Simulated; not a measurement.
# W: one candidate structure, part 4 of 4

Where does W go from the start given, samarium (9R) type (R-3m, No. 166)?

DFT PBE, scalar-relativistic, plane waves, PAW. Earlier steps stand in the parts before.

## 5. The relaxation

The input, input.yaml:

```yaml
crystal:
  lattice:
    - [1.3919724547, 0.8036556714, 7.3646313371]
    - [-1.3919724547, 0.8036556714, 7.3646313371]
    - [0.0, -1.6073113428, 7.3646313371]
  atoms:
    - { symbol: W, position: [0.0, 0.0, 0.0] }
    - { symbol: W, position: [0.2225013179, 0.2225013179, 0.2225013179] }
    - { symbol: W, position: [0.7774986821, 0.7774986821, 0.7774986821] }
basis:
  ecutwfc: 420
kpoints:
  mp_grid: { grid: [18, 18, 18] }
hamiltonian:
  xc: pbe
scf:
  occupations: { method: gaussian, width: 0.1 }
output:
  forces: true
  stress: true
  eigenvalues: true
relax:
  adjacent_minimum: "off"
  f_tol: 0.01
  max_steps: 80
  cell: { stress_tol: 0.05 }
```

Output:

```text
Warning: RAYON_NUM_THREADS=1 ignored (pool sized by the plan → 1); use --threads N
basis.fft_grid_basis auto: the FFT boxes are laid along the combinations [[1, 0, -1], [0, 1, -1], [0, 0, 1]] of the cell's own vectors, 2.784, 2.784 and 7.538 Å long. The dense box has 20×20×54 points. Along the cell's own vectors, as sized, it would have 54×54×54, 7.29 times as many. Of the 12 symmetry operations that the crystal satisfies within crystal.symmetry.tolerance (time reversal apart; of a slab, those that keep its plane) the dense box along the cell's own vectors carries 12, and the one as laid loses 8 of those. basis.fft_grid_basis: typed keeps the cell's own vectors: state it where this run's energies or levels are differenced outside the engine with another run's, or held beside a run that keeps those vectors.
Engine: dft, aarch64-unknown-linux-gnu
Pseudopotentials: kind: paw
Pseudopotential: W, paw, valence charge 14, recommended cutoff 420 eV (normal), W.paw
Functional definition: PBE
  parameter kappa = 0.804
  parameter beta = 0.06672455060314922
  exchange = pbe_x(kappa = kappa, mu = beta*pi^2/3)
  correlation = pbe_c(beta = beta)
Crystal: 3 atoms, lattice volume = 49.431 Å³
Basis set: ecut = 420 eV, 985 PW (Γ), FFT grids on a1−a3, a2−a3, a3, exchange–correlation on 40×40×108 points (8 copies of the dense FFT grid, shifted against one another)
Bands: 26, of which v1, the nominal top of the filled ones, is band 21 counted from 1 (20 counted from 0)
Symmetry: 12 space group operations
Space group: R-3m (ITA 166), of the structure as read, at distance tolerance 3.7e-5 Å
k-points: 580 of 5832
Non-local potential: W, projectors of the file, l = 0: 3, l = 1: 2, l = 2: 2, l = 3: 1
PAW form: soft (Blöchl's): semilocal exchange-correlation on the pseudo side does not see the compensation charge
PAW one-centre angular grid: W, 590 points (default); XC on 64 Gauss nodes
Initial density: superposition of atomic densities (neutral atoms: chi_scale 0, normalization atom), corrected by the library's trained network
Initial wavefunctions: pseudopotential atomic-orbital guess
Functional: x = pbe(κ = 0.804, μ = 0.2195149727645171), c = pbe(β = 0.06672455060314922)
SCF iter   1: F=—  HF=-31153.018892 eV  |F-HF|=—  |Δ(HF+E_count)|=         —  Δρ=6.11e-3  dr2=1.89e-2  ethr=1.77e-3  ⟨swp⟩=5.0  Hψ=63047  notcnv=0
preconditioner: auto → Kerker (q_TF=auto, 2.655 Å⁻¹)  [metal: Δε(μ)=0.001 eV  Ē_g=4.894 eV  σ=0.100 eV  W_gap=0.00  n_scr=12 (ndim 8)  ℏωp=22.4 eV  f_vac=0.000  D(μ)=3.34/eV (n_scr^D=44)]
SCF iter   2: F=—  HF=-31153.016357 eV  |F-HF|=—  |Δ(HF+E_count)|=   2.54e-3  Δρ=3.79e-3  dr2=7.29e-3  ethr=4.50e-5  ⟨swp⟩=1.1  Hψ=19906  notcnv=0  defer=1
SCF iter   3: F=—  HF=-31153.014689 eV  |F-HF|=—  |Δ(HF+E_count)|=   1.67e-3  Δρ=4.85e-4  dr2=9.30e-5  ethr=1.74e-5  ⟨swp⟩=2.0  Hψ=19881  notcnv=0  defer=1
SCF iter   4: F=—  HF=-31153.014672 eV  |F-HF|=—  |Δ(HF+E_count)|=   1.71e-5  Δρ=8.14e-5  dr2=1.64e-6  ethr=2.21e-7  ⟨swp⟩=2.7  Hψ=25210  notcnv=0  defer=1
iter 5 did not close the SCF: its close was put off for the readings that it lacked (scf_convergence_deferred on its scf_iter line)
SCF iter   5: F=-31153.014672 eV  HF=-31153.014672 eV  |F-HF|=5.78e-10  |Δ(HF+E_count)|=   2.67e-7  Δρ=1.51e-5  dr2=7.36e-8  ethr=3.92e-9  ⟨swp⟩=2.2  Hψ=20641  notcnv=0  defer=1
SCF iter   6: F=-31153.014672 eV  HF=-31153.014672 eV  |F-HF|=2.44e-10  |Δ(HF+E_count)|=   1.02e-8  Δρ=2.29e-6  dr2=1.85e-9  ethr=1.75e-10  ⟨swp⟩=3.8  Hψ=54236  notcnv=0
SCF 1 converged in 6 iterations: F = -31153.014672 eV  dr2 = 1.85e-9
relax step   1: F+E_penalty+E_count = -31153.01467189 eV  Δ(F+E_penalty+E_count) = +0.000e0 eV  max|allowed force component| = 5.002e-2 eV/Å  Δτ_max = 0.0000 Å  P = +0.065 GPa  Ω = 49.431 Å³  (6 SCF iters, dr2 threshold 1.00e-7 eV, accepted)
Crystal: 3 atoms, lattice volume = 49.472 Å³
Initial density: handed on by an earlier stage of this run
Initial wavefunctions: those handed on with the density
iter 1 solved again at ethr=4.22e-5 eV; its pass at ethr=3.10e-3 eV (dr2=1.77e-2 eV) is discarded
SCF iter   1: F=—  HF=-31153.013523 eV  |F-HF|=—  |Δ(HF+E_count)|=         —  Δρ=2.32e-3  dr2=1.78e-2  ethr=4.22e-5  ⟨swp⟩=1.0  Hψ=65621  notcnv=0
preconditioner: auto → Kerker (q_TF=auto, 2.655 Å⁻¹)  [metal: Δε(μ)=0.003 eV  Ē_g=4.901 eV  σ=0.100 eV  W_gap=0.02  n_scr=12 (ndim 8)  ℏωp=22.4 eV  f_vac=0.000  D(μ)=3.31/eV (n_scr^D=44)]
SCF iter   2: F=—  HF=-31153.012653 eV  |F-HF|=—  |Δ(HF+E_count)|=   8.71e-4  Δρ=1.33e-3  dr2=6.31e-3  ethr=4.22e-5  ⟨swp⟩=1.0  Hψ=15080  notcnv=0
SCF iter   3: F=—  HF=-31153.012129 eV  |F-HF|=—  |Δ(HF+E_count)|=   5.24e-4  Δρ=1.65e-4  dr2=2.76e-5  ethr=1.50e-5  ⟨swp⟩=1.3  Hψ=15259  notcnv=0
SCF iter   4: F=—  HF=-31153.012128 eV  |F-HF|=—  |Δ(HF+E_count)|=   3.44e-7  Δρ=3.63e-5  dr2=5.64e-7  ethr=6.57e-8  ⟨swp⟩=2.0  Hψ=20405  notcnv=0
iter 5 did not close the SCF: its close was put off for the readings that it lacked (scf_convergence_deferred on its scf_iter line)
SCF iter   5: F=-31153.012128 eV  HF=-31153.012128 eV  |F-HF|=9.92e-9  |Δ(HF+E_count)|=   5.73e-8  Δρ=7.76e-6  dr2=2.94e-8  ethr=1.34e-9  ⟨swp⟩=2.6  Hψ=24979  notcnv=0
SCF iter   6: F=-31153.012128 eV  HF=-31153.012128 eV  |F-HF|=6.98e-10  |Δ(HF+E_count)|=   4.54e-9  Δρ=1.52e-6  dr2=1.40e-9  ethr=6.99e-11  ⟨swp⟩=3.0  Hψ=51592  notcnv=0
SCF 2 converged in 6 iterations: F = -31153.012128 eV  dr2 = 1.40e-9
relax step   2: F+E_penalty+E_count = -31153.01212816 eV  Δ(F+E_penalty+E_count) = +2.544e-3 eV  max|allowed force component| = 2.430e-1 eV/Å  Δτ_max = 0.0132 Å  P = -0.154 GPa  Ω = 49.472 Å³  energy of the carried Pulay correction = -1.645e-5 eV  (6 SCF iters, dr2 threshold 1.56e-7 eV, rejected (line search))
Crystal: 3 atoms, lattice volume = 49.443 Å³
iter 1 solved again at ethr=2.92e-5 eV; its pass at ethr=3.10e-3 eV (dr2=1.23e-2 eV) is discarded
SCF iter   1: F=—  HF=-31153.015738 eV  |F-HF|=—  |Δ(HF+E_count)|=         —  Δρ=1.92e-3  dr2=1.22e-2  ethr=2.92e-5  ⟨swp⟩=1.0  Hψ=65434  notcnv=0
preconditioner: auto → Kerker (q_TF=auto, 2.655 Å⁻¹)  [metal: Δε(μ)=0.001 eV  Ē_g=4.905 eV  σ=0.100 eV  W_gap=0.01  n_scr=12 (ndim 8)  ℏωp=22.4 eV  f_vac=0.000  D(μ)=3.37/eV (n_scr^D=44)]
SCF iter   2: F=—  HF=-31153.015144 eV  |F-HF|=—  |Δ(HF+E_count)|=   5.94e-4  Δρ=1.10e-3  dr2=4.32e-3  ethr=2.90e-5  ⟨swp⟩=1.0  Hψ=15080  notcnv=0
SCF iter   3: F=—  HF=-31153.014784 eV  |F-HF|=—  |Δ(HF+E_count)|=   3.60e-4  Δρ=1.35e-4  dr2=2.01e-5  ethr=1.03e-5  ⟨swp⟩=1.3  Hψ=15252  notcnv=0
SCF iter   4: F=—  HF=-31153.014783 eV  |F-HF|=—  |Δ(HF+E_count)|=   7.62e-7  Δρ=3.10e-5  dr2=4.37e-7  ethr=4.78e-8  ⟨swp⟩=2.0  Hψ=20390  notcnv=0
SCF iter   5: F=—  HF=-31153.014784 eV  |F-HF|=—  |Δ(HF+E_count)|=   5.17e-7  Δρ=6.29e-6  dr2=2.16e-8  ethr=1.04e-9  ⟨swp⟩=2.5  Hψ=24540  notcnv=0
SCF iter   6: F=—  HF=-31153.014784 eV  |F-HF|=—  |Δ(HF+E_count)|=   3.06e-9  Δρ=1.25e-6  dr2=1.05e-9  ethr=5.14e-11  ⟨swp⟩=2.0  Hψ=20079  notcnv=0
SCF iter   7: F=-31153.014784 eV  HF=-31153.014784 eV  |F-HF|=3.64e-12  |Δ(HF+E_count)|=  1.02e-10  Δρ=1.89e-7  dr2=1.65e-11  ethr=1.00e-12  ⟨swp⟩=5.9  Hψ=76403  notcnv=0
the search or the solves at the SCF's close seem to have found levels that the self-consistency loop had missed (the run counts 1). By its estimate they hold under 1e-12 electrons; where the run keeps them, the occupations were computed again with them
SCF 3 converged in 7 iterations: F = -31153.014784 eV  dr2 = 1.65e-11
relax step   3: F+E_penalty+E_count = -31153.01478389 eV  Δ(F+E_penalty+E_count) = -1.120e-4 eV  max|allowed force component| = 8.663e-4 eV/Å  Δτ_max = 0.0022 Å  P = -0.004 GPa  Ω = 49.443 Å³  energy of the carried Pulay correction = -4.806e-6 eV  (7 SCF iters, accepted)
Initial wavefunctions: pseudopotential atomic-orbital guess (no wavefunctions were taken with the density)
iter 1 solved again at ethr=1.46e-8 eV; its pass at ethr=3.10e-3 eV (dr2=6.13e-6 eV) is discarded
SCF iter   1: F=—  HF=-31153.014789 eV  |F-HF|=—  |Δ(HF+E_count)|=         —  Δρ=8.22e-7  dr2=1.03e-10  ethr=1.46e-8  ⟨swp⟩=3.7  Hψ=105084  notcnv=0
eigensolver tolerance schedule: the retry pair's looser diagonalisation over-reported the residual by 59686.14 of it (diagonalisation noise at 0.39 of the residual, at the tolerance the schedule requests for it); recorded, not acted on — ethr = c·dr2/N_el stays at c = 1.0e-1
preconditioner: auto → Kerker (q_TF=auto, 2.655 Å⁻¹)  [metal: Δε(μ)=0.000 eV  Ē_g=4.905 eV  σ=0.100 eV  W_gap=0.00  n_scr=12 (ndim 8)  ℏωp=22.4 eV  f_vac=0.000  D(μ)=3.36/eV (n_scr^D=44)]
SCF iter   2: F=—  HF=-31153.014790 eV  |F-HF|=—  |Δ(HF+E_count)|=   1.41e-6  Δρ=5.72e-7  dr2=3.65e-11  ethr=1.00e-12  ⟨swp⟩=3.4  Hψ=33446  notcnv=0
iter 3 did not close the SCF: its close was put off for the readings that it lacked (scf_convergence_deferred on its scf_iter line)
SCF iter   3: F=-31153.014790 eV  HF=-31153.014790 eV  |F-HF|=2.18e-11  |Δ(HF+E_count)|=  1.82e-11  Δρ=2.85e-7  dr2=1.01e-11  ethr=1.00e-12  ⟨swp⟩=1.0  Hψ=15080  notcnv=0
iter 4 did not close the SCF: its close was put off for the readings that it lacked (scf_convergence_deferred on its scf_iter line)
SCF iter   4: F=-31153.014790 eV  HF=-31153.014790 eV  |F-HF|=2.91e-11  |Δ(HF+E_count)|=  7.28e-12  Δρ=1.86e-8  dr2=1.54e-13  ethr=1.00e-12  ⟨swp⟩=1.0  Hψ=15080  notcnv=0
iter 5 did not close the SCF: its close was put off for the readings that it lacked (scf_convergence_deferred on its scf_iter line)
SCF iter   5: F=-31153.014790 eV  HF=-31153.014790 eV  |F-HF|=1.82e-11  |Δ(HF+E_count)|=  1.09e-11  Δρ=2.90e-9  dr2=3.42e-15  ethr=1.00e-12  ⟨swp⟩=1.0  Hψ=15080  notcnv=0
iter 6 did not close the SCF: its close was put off for the readings that it lacked (scf_convergence_deferred on its scf_iter line)
SCF iter   6: F=-31153.014790 eV  HF=-31153.014790 eV  |F-HF|=0.00e0  |Δ(HF+E_count)|=  7.28e-12  Δρ=6.97e-10  dr2=1.99e-16  ethr=1.00e-12  ⟨swp⟩=1.0  Hψ=15080  notcnv=0
SCF iter   7: F=-31153.014790 eV  HF=-31153.014790 eV  |F-HF|=7.28e-12  |Δ(HF+E_count)|=  3.64e-12  Δρ=2.21e-10  dr2=1.72e-17  ethr=1.00e-12  ⟨swp⟩=2.0  Hψ=37375  notcnv=0
SCF 4 converged in 7 iterations: F = -31153.014790 eV  dr2 = 1.72e-17
relax step   4: F+E_penalty+E_count = -31153.01479030 eV  Δ(F+E_penalty+E_count) = -6.417e-6 eV  max|allowed force component| = 8.676e-4 eV/Å  Δτ_max = 0.0000 Å  P = -0.004 GPa  Ω = 49.443 Å³  stress off target by 4.77e-3 GPa  SCF on the basis re-selected at this cell (its energy is not comparable with the rows above)  (7 SCF iters)
basis re-selected at this cell: Δ(F+E_penalty+E_count) = -6.417e-6 eV, ΔP = -0.000 GPa vs the last step (what re-selecting the basis moved, of the pressure what is left beyond the Pulay correction that the steps carried, after the strain that the cell walked since its last selection, with what the two solves' SCF thresholds leave and, on support functions, any second-order correction that the steps lacked; it is no measure of the basis error at this ecutwfc). This SCF's stress stands 4.77e-3 GPa from its target on what of the cell is left free (relax.cell.stress_tol is 5.00e-2 GPa) and its largest allowed force component is 8.68e-4 eV/Å (relax.f_tol is 1.00e-2 eV/Å): within both
SCF converged after 7 iterations
Free energy (F): -31153.014790 eV
Harris-Foulkes:  -31153.014790 eV  (|F-HF|=7.28e-12)
Internal energy: -31152.997989 eV  (E = F + TS)
E sigma→0 (E₀):  -31153.006389 eV
Entropy (-TS):   -0.016802 eV (-5.601 meV/atom)
Fermi energy:    21.291768 eV
--- Per-component energies (eV) ---
  E_band       = -280.129189
  E_kinetic    = 1347.398822
  E_local      = -1890.583203  (includes V_loc(G=0)·N_el)
  E_nonlocal   = 2.421842
  E_hartree    = 674.909501
  E_xc         = -799.390069
  E_vxc        = -714.527645  (∫ρ·V_xc dr)
  E_paw        = -25687.331477  (= ΣΔE_a)
  E_vpaw       = -374.657830  (= ΣTr[D̂ρ^β])
  E_aug_tail   = -0.000176  (compensation charges beyond the density's cutoff)
  E_ewald      = -4800.423229
  E_smearing   = -0.016802  (= −TS)
  E_closure    = -0.000000  (closes the sum)
  Σ components = -31153.014790   (vs F -31153.014790, Δ=0.00e0)
--- Forces (eV/Å), atoms counted from 1 ---
  atom   1  W      0.00000000     0.00000000     0.00000000
  atom   2  W      0.00000000    -0.00000000    -0.00086761
  atom   3  W      0.00000000     0.00000000     0.00086761
  max |Σ_I F_I| component: 0.00e0 eV/Å
--- Stress (GPa, compression-positive) ---
       -0.004767       0.000000       0.000000
        0.000000      -0.004767       0.000000
        0.000000       0.000000      -0.003208
  P = ⅓ Tr σ = -0.0042 GPa (-0.042 kbar)
--- Band table (eV; the first three rows and the last of 580) ---
  k-point 0: bands = ["-52.4109", "-52.3642", "-52.3357", "-16.9535", "-16.9444", "-16.2398", "-16.0733", "-16.0733", "-16.0561", "-16.0561", "-15.9850", "-15.9850", "12.2325", "14.9974", "15.0066", "19.6008", "19.6194", "19.7155", "20.7658", "20.7658", "20.9213", "20.9213", "21.3058", "21.3058", "23.4080", "23.4080"]
  k-point 1: bands = ["-52.4075", "-52.3616", "-52.3330", "-16.9578", "-16.9268", "-16.2418", "-16.1077", "-16.0879", "-16.0823", "-16.0645", "-16.0208", "-15.9915", "12.3622", "15.0894", "15.1785", "19.4372", "19.5408", "19.7510", "20.6506", "20.8525", "20.8755", "21.0386", "21.2335", "21.4145", "23.2226", "23.3009"]
  k-point 2: bands = ["-52.3978", "-52.3541", "-52.3252", "-16.9512", "-16.8961", "-16.2491", "-16.2047", "-16.1788", "-16.1212", "-16.1078", "-16.0889", "-16.0104", "12.7387", "15.4097", "15.6033", "19.0790", "19.2643", "19.8050", "20.3426", "20.7252", "21.0471", "21.1963", "21.3849", "21.7263", "22.7844", "23.0446"]
  k-point 579: bands = ["-52.4000", "-52.3834", "-52.3274", "-17.1718", "-16.4975", "-16.4695", "-16.0897", "-16.0897", "-16.0258", "-16.0258", "-15.9989", "-15.9989", "13.2274", "13.2343", "15.4364", "19.2961", "19.3525", "20.7405", "20.7405", "21.0306", "21.0306", "21.0762", "21.1825", "21.1825", "23.8524", "23.8524"]
--- Relaxed structure (3 steps of the walk, 2 accepted, 1 SCFs on fresh bases) ---
  F+E_penalty+E_count = -31153.01479030 eV   max|allowed force component| = 8.676e-4 eV/Å   (the final SCF, on the basis selected at the relaxed cell)
  cell:  # Å, volume = 49.4432 Å³
    - [1.3920628624520939, 0.8037078683655966, 7.3654331689484245]
    - [-1.3920628624520939, 0.8037078683655966, 7.3654331689484245]
    - [0.0, -1.6074157367311945, 7.3654331689484245]
  atoms:
    - { symbol: W, position: [-6.5429973363137394e-21, -6.542997336313735e-21, -6.542997336313732e-21] }
    - { symbol: W, position: [0.22239949330638337, 0.22239949330638337, 0.2223994933063834] }
    - { symbol: W, position: [0.7776005066936166, 0.7776005066936166, 0.7776005066936166] }
```

Run time: 2.7 min. Hardware: 1 thread of an Arm CPU, shared host; peak memory 0.8 GiB.

The steps of the relaxation:

```
step  energy from step 1 (eV/cell)  largest force component (eV/Å)  pressure (GPa)  volume (Å³)
   1                        0.0000                          0.0500            0.06        49.43
   2                        0.0025                          0.2430           -0.15        49.47
   3                       -0.0001                          0.0009            0.00        49.44
   4                       -0.0001                          0.0009            0.00        49.44
```

Step 1 is the start. Step 4 repeats the geometry before it on a plane-wave basis chosen anew for that cell, so its energy need not be comparable with the rows above. The walk judges its steps with a correction for the finite basis (Pulay term) that this column leaves out, so accepted steps can climb here and lower ones be refused.

Lengths and angles in the start's conventional setting:

|  | before | after | change |
| --- | --- | --- | --- |
| a (Å) | 2.784 | 2.784 | 0.0 % |
| b (Å) | 2.784 | 2.784 | 0.0 % |
| c (Å) | 22.094 | 22.096 | 0.0 % |
| volume (Å³/atom) | 16.48 | 16.48 | 0.0 % |
| shortest distance (Å) | 2.784 | 2.784 | 0.0 % |
| space group (0.01 Å) | R-3m | R-3m | same |

The run keeps the 12 symmetry operations of the start, so it could not have lowered the symmetry.

## 6. Results

The summary covers parts 1 to 4. Changes of volume or cell count from the first structure of part 1.

| quantity | value |
| --- | --- |
| cell (conventional) | a = 2.784 Å, b = 2.784 Å, c = 22.096 Å, α = 90.00°, β = 90.00°, γ = 120.00° |
| space group | R-3m (No. 166) |
| volume | 16.48 Å³/atom |
| gap on the mesh | none (metal) |

The space group stayed R-3m, and from the first guess the volume went from 18.51 to 16.48 Å³/atom. The runs treat W without spin-orbit coupling.
